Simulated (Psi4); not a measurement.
# Si2H4ClF (SMILES F[SiH]([SiH3])Cl): DSD-PBEP86/def2-SVP (density fitting for correlation)

Aim: the vertical singlet–triplet gap of Si2H4ClF at DSD-PBEP86/def2-SVP (density fitting for correlation), from 2 runs. 

The calculation is run with Psi4 1.11.

1 further run of the same task is left out (set aside as unsound or not needed). Runs told in other sessions of the task aren't counted.

## Step 1: Starting point

Si2H4ClF: 8 atoms, total charge 0, spin state singlet. SMILES: `F[SiH]([SiH3])Cl`. The coordinates come from a PBE0-D4/def2-TZVP relaxation.

Bond lengths: F1–Si2 1.597 Å, Si2–Si3 2.339 Å, Si2–Cl4 2.049 Å, Si2–H5 1.481 Å, Si3–H6 1.487 Å, Si3–H7 1.486 Å, Si3–H8 1.485 Å. Some angles: F1–Si2–Si3 109.8°, F1–Si2–Cl4 107.9°, Si3–Si2–Cl4 109.0°, F1–Si2–H5 107.2°, Si3–Si2–H5 115.4°, Cl4–Si2–H5 107.3°, Si2–Si3–H6 110.0°, Si2–Si3–H7 108.3°, Si2–Si3–H8 109.2°, H6–Si3–H7 109.5°.

## Step 2: The energy at DSD-PBEP86/def2-SVP (density fitting for correlation)

calc.dat reads:

```
memory 2200 mb

molecule {
  F     -1.329000     1.796800     0.161200
  Si    -0.382900     0.812800    -0.667700
  Si     0.539000    -0.793000     0.761300
  Cl    -1.534100    -0.130100    -2.075900
  H      0.596600     1.655400    -1.392300
  H      1.355700    -0.131100     1.812300
  H      1.403500    -1.693800    -0.044400
  H     -0.556600    -1.574100     1.389600
  symmetry c1
}

set basis def2-SVP
set puream true
set e_convergence 1e-09
set d_convergence 1e-08
set scf_type pk
set dft_radial_points 99
set dft_spherical_points 590
set num_frozen_docc 16

energy("dsd-pbep86")
print_variables()
```

On the command line:

```bash
psi4 -i calc.dat -o calc.out -n 1
```

calc.out:

```text
[...]
  Running in c1 symmetry.
[...]
  Nuclear repulsion =  276.204993495700592
[...]
  Multiplicity = 1
[...]
  Nalpha       = 29
  Nbeta        = 29
[...]
    Number of basis functions: 88
[...]
   @RKS iter   1: -1139.70660373532905   -5.43225e-01   3.63157e-03 ADIIS/DIIS
[...]
   @RKS iter  10: -1139.75451406751995   -1.18234e-11   5.84483e-09 DIIS
[...]
    Orbital Energies [Eh]
    ---------------------
    Doubly Occupied:
       1A   -103.645653     2A    -67.910062     3A    -67.835574
       4A    -25.731031     5A    -10.183901     6A     -7.755301
       7A     -7.751615     8A     -7.751416     9A     -5.913154
      10A     -5.849291    11A     -4.108753    12A     -4.107091
      13A     -4.105055    14A     -4.042776    15A     -4.042554
      16A     -4.042514    17A     -1.441168    18A     -1.017960
      19A     -0.720343    20A     -0.669950    21A     -0.608895
      22A     -0.604226    23A     -0.572749    24A     -0.486571
      25A     -0.462405    26A     -0.456785    27A     -0.448678
      28A     -0.432812    29A     -0.378283
[...]
  @RKS Final Energy: -1139.75451406751995
   => Energetics <=
    Nuclear Repulsion Energy =            276.2049934957005917
    One-Electron Energy =               -2129.2275062687108402
    Two-Electron Energy =                 736.5631536405981024
    DFT Exchange-Correlation Energy =     -23.2951549351076501
    Empirical Dispersion Energy =           0.0000000000000000
    VV10 Nonlocal Energy =                  0.0000000000000000
    Total Energy =                      -1139.7545140675197217
[...]
 Multipole Moments:
 ------------------------------------------------------------------------------------
     Multipole            Electronic (a.u.)      Nuclear  (a.u.)        Total (a.u.)
 ------------------------------------------------------------------------------------
 L = 1.  Multiply by 2.5417464519 to convert [e a0] to [Debye]
 Dipole X            :         -5.8480569            6.5030866            0.6550297
 Dipole Y            :          3.4800838           -3.6919599           -0.2118762
 Dipole Z            :         -4.3396350            4.5109509            0.1713159
 Magnitude           :                                                    0.7094396
[...]
```

Wall time 8.4 s (1 thread of Intel Xeon 6975P-C (Granite Rapids), shared host); peak memory 1.1 GiB.

## Step 3: The triplet

clfh4si2.py reads:

```python
import psi4

psi4.set_memory('2200 MB')
psi4.set_num_threads(1)
psi4.core.set_output_file('output.dat', False)

m = psi4.geometry("""
0 3
F
Si 1 1.597009
Si 2 2.338917 1 109.84143
Cl 2 2.048743 1 107.90538 3 118.69745
H 2 1.481364 1 107.16542 4 115.25127
H 3 1.48651 2 110.04862 5 60.51712
H 3 1.485918 6 109.49091 2 118.94799
H 3 1.484997 7 109.86345 6 -120.78484
symmetry c1
no_reorient
no_com
""")

psi4.set_options({
    'basis': 'def2-SVP',
    'reference': 'uks',
    'puream': True,
    'e_convergence': 1e-09,
    'd_convergence': 1e-08,
    'scf_type': 'pk',
    'dft_radial_points': 99,
    'dft_spherical_points': 590,
    'num_frozen_docc': 16,
    'maxiter': 100,
})

e_tot = psi4.energy('dsd-pbep86', molecule=m)
print(f'total energy {e_tot:.8f} hartree = {e_tot * 27.211386:.5f} eV')
```

On the command line:

```bash
python clfh4si2.py
```

output.dat:

```text
[...]
  Running in c1 symmetry.
[...]
  Nuclear repulsion =  276.205007975805472
[...]
  Multiplicity = 3
[...]
  Nalpha       = 30
  Nbeta        = 28
[...]
    Number of basis functions: 88
[...]
   @UKS iter   1: -1139.45018273925075   -2.86803e-01   3.78566e-03 ADIIS/DIIS
[...]
   @UKS iter  23: -1139.52056342557853   -6.36646e-12   7.02741e-09 DIIS
[...]
   @S^2 Observed:                2.007401730E+00
[...]
    Orbital Energies [Eh]
    ---------------------
    Alpha Occupied:
       1A   -103.658765     2A    -67.934855     3A    -67.883932
       4A    -25.732666     5A    -10.196117     6A     -7.768353
       7A     -7.764626     8A     -7.763319     9A     -5.934305
      10A     -5.891926    11A     -4.132842    12A     -4.129141
      13A     -4.126442    14A     -4.091796    15A     -4.083601
      16A     -4.082803    17A     -1.446336    18A     -1.030450
      19A     -0.763963    20A     -0.686470    21A     -0.618041
      22A     -0.607402    23A     -0.592288    24A     -0.503544
      25A     -0.487167    26A     -0.481410    27A     -0.475991
      28A     -0.445393    29A     -0.426343    30A     -0.146207
    Alpha Virtual:
[...]
  @UKS Final Energy: -1139.52056342557853
   => Energetics <=
    Nuclear Repulsion Energy =            276.2050079758054721
    One-Electron Energy =               -2128.1018533201631726
    Two-Electron Energy =                 735.6563009134230242
    DFT Exchange-Correlation Energy =     -23.2800189946438323
    Empirical Dispersion Energy =           0.0000000000000000
    VV10 Nonlocal Energy =                  0.0000000000000000
    Total Energy =                      -1139.5205634255785299
  UHF NO Occupations:
  HONO-2 :   28  A 1.9984069
  HONO-1 :   29  A 1.0000000
[...]
 Multipole Moments:
 ------------------------------------------------------------------------------------
     Multipole            Electronic (a.u.)      Nuclear  (a.u.)        Total (a.u.)
 ------------------------------------------------------------------------------------
 L = 1.  Multiply by 2.5417464519 to convert [e a0] to [Debye]
 Dipole X            :          3.2916575           -3.6284265           -0.3367690
 Dipole Y            :          6.4903337           -6.9835394           -0.4932057
 Dipole Z            :         -3.2411125            3.7860362            0.5449237
 Magnitude           :                                                    0.8084597
[...]
```

On the terminal:

```text
total energy -1139.79269661 hartree = -31015.33903 eV
```

Wall time 22 s (1 thread of Intel Xeon 6975P-C (Granite Rapids), shared host); peak memory 1.1 GiB.

## Step 4: Results

Level: DSD-PBEP86/def2-SVP (density fitting for correlation), 16 core orbitals frozen.

| quantity | value |
| --- | --- |
| singlet: total energy | -1140.02665 Eh |
| singlet: HOMO energy (SCF part's orbitals) | -10.29 eV |
| singlet: LUMO energy (SCF part's orbitals) | 1.72 eV |
| singlet: HOMO–LUMO gap (SCF part's orbitals) | 12.02 eV |
| triplet: total energy | -1139.79270 Eh |
| triplet: HOMO energy (SCF part's orbitals) (highest over α and β) | -3.98 eV |
| triplet: ⟨S²⟩ | 2.007 |
| vertical energy of the triplet above the singlet | 6.366 eV |

What this shows: At this shape the triplet lies 6.37 eV (147 kcal/mol) above the singlet.
